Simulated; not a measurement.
# C2H7FSn: vertical spin-state energies in Python

Which spin state of C2H7FSn lies lowest at this geometry? Wanted for C2H7FSn: vertical spin-state energies. SMILES: [CH3][SnH2][CH2]F.

All numbers are computed with an electronic-structure code through its Python package. Level of theory: B3LYP/def2-SVP.

## Step 1: Starting point

Bond lengths: C1–Sn2 2.131 Å, Sn2–C3 2.118 Å, C3–F4 1.424 Å, C1–H5 1.174 Å, C1–H6 1.091 Å, C1–H7 1.101 Å, Sn2–H8 1.711 Å, Sn2–H9 1.706 Å, C3–H10 1.117 Å, C3–H11 1.096 Å. Angles (14 of 18 angles, heavy atoms first): C1–Sn2–C3 107.8°, Sn2–C3–F4 111.2°, C1–Sn2–H8 109.7°, C1–Sn2–H9 109.8°, C3–Sn2–H8 109.3°, C3–Sn2–H9 109.7°, Sn2–C1–H5 107.0°, Sn2–C1–H6 112.1°, Sn2–C1–H7 112.3°, Sn2–C3–H10 110.8°, Sn2–C3–H11 111.6°, F4–C3–H10 102.9°, F4–C3–H11 109.3°, H8–Sn2–H9 110.4°.

No structure file is read: the coordinates are typed or built in the script.

## Step 2: The code

c2h7fsn.py

```python
"""Vertical spin-state energies of C2H7FSn."""

import dft as az

system = (
    az.Crystal.molecule()
    .atom("C", (0.1847, 1.7318, 0.0373))
    .atom("Sn", (-0.7997, -0.1271, -0.3062))
    .atom("C", (0.5584, -1.6794, 0.175))
    .atom("F", (1.0342, -1.5531, 1.5114))
    .atom("H", (-0.5751, 2.5802, -0.2461))
    .atom("H", (0.4305, 1.878, 1.0903))
    .atom("H", (1.0645, 1.8638, -0.6114))
    .atom("H", (-2.1763, -0.2459, 0.7036))
    .atom("H", (-1.2517, -0.2473, -1.9464))
    .atom("H", (1.4926, -1.5901, -0.4311))
    .atom("H", (0.1033, -2.6679, 0.0442))
)

base = system.calculation().basis(gaussian="def2-SVP").functional("B3LYP")
found = {}
for unpaired in [0, 2]:
    rep = base.spin("collinear", total=unpaired).run(threads=1).report
    s = unpaired / 2
    found[unpaired] = rep["free_energy_ev"]
    print(f"2S+1 = {unpaired + 1}: E = {found[unpaired]:.5f} eV, <S^2> = {abs(rep['mean_field']['state']['spin_squared']):.3f} (pure state {s * (s + 1):.2f})")
lowest = min(found, key=found.get)
for unpaired, e in found.items():
    print(f"multiplicity {unpaired + 1}: {(e - found[lowest]):.3f} eV above the lowest")
```

## Step 3: Running it

Started as:

```
python c2h7fsn.py
```

What it wrote:

```text
2S+1 = 1: E = -10733.50227 eV, <S^2> = 0.000 (pure state 0.00)
2S+1 = 3: E = -10726.86244 eV, <S^2> = 2.005 (pure state 2.00)
multiplicity 1: 0.000 eV above the lowest
multiplicity 3: 6.640 eV above the lowest
```

Wall time 29 s (1 thread of Arm Neoverse V1, shared host); peak memory 0.36 GiB.

## Step 4: Run by run

From the records of these 2 runs:

```csv
run,2S+1,energy from run 1 (eV),<S²>,SCF cycles,CPU time (s)
1,1,0.0000,0.00,15,6.1
2,3,6.6398,2.00,78,22
```

## Step 5: What came out

| quantity | value |
| --- | --- |
| runs compared | 2 |
| lowest | run 1 (2S+1 = 1) |
| next above it by | 6.640 eV |

What this shows: In order: multiplicity 1 (+0.00 eV) and multiplicity 3 (+6.64 eV), all at the one geometry. Reading the output:
- The geometry is a force-field or estimated start, not a minimum of this method, and the basis set is short of its limit. All parts are taken at fixed geometry, without zero-point energy.
- def2 sets replace the cores of elements past krypton by effective core potentials.
- b3lyp holds the VWN-RPA fit, as in Gaussian; the form of ORCA and Turbomole is b3lyp5.
- Spin-orbit coupling, which mixes and shifts the spin states of heavy atoms, is left out.
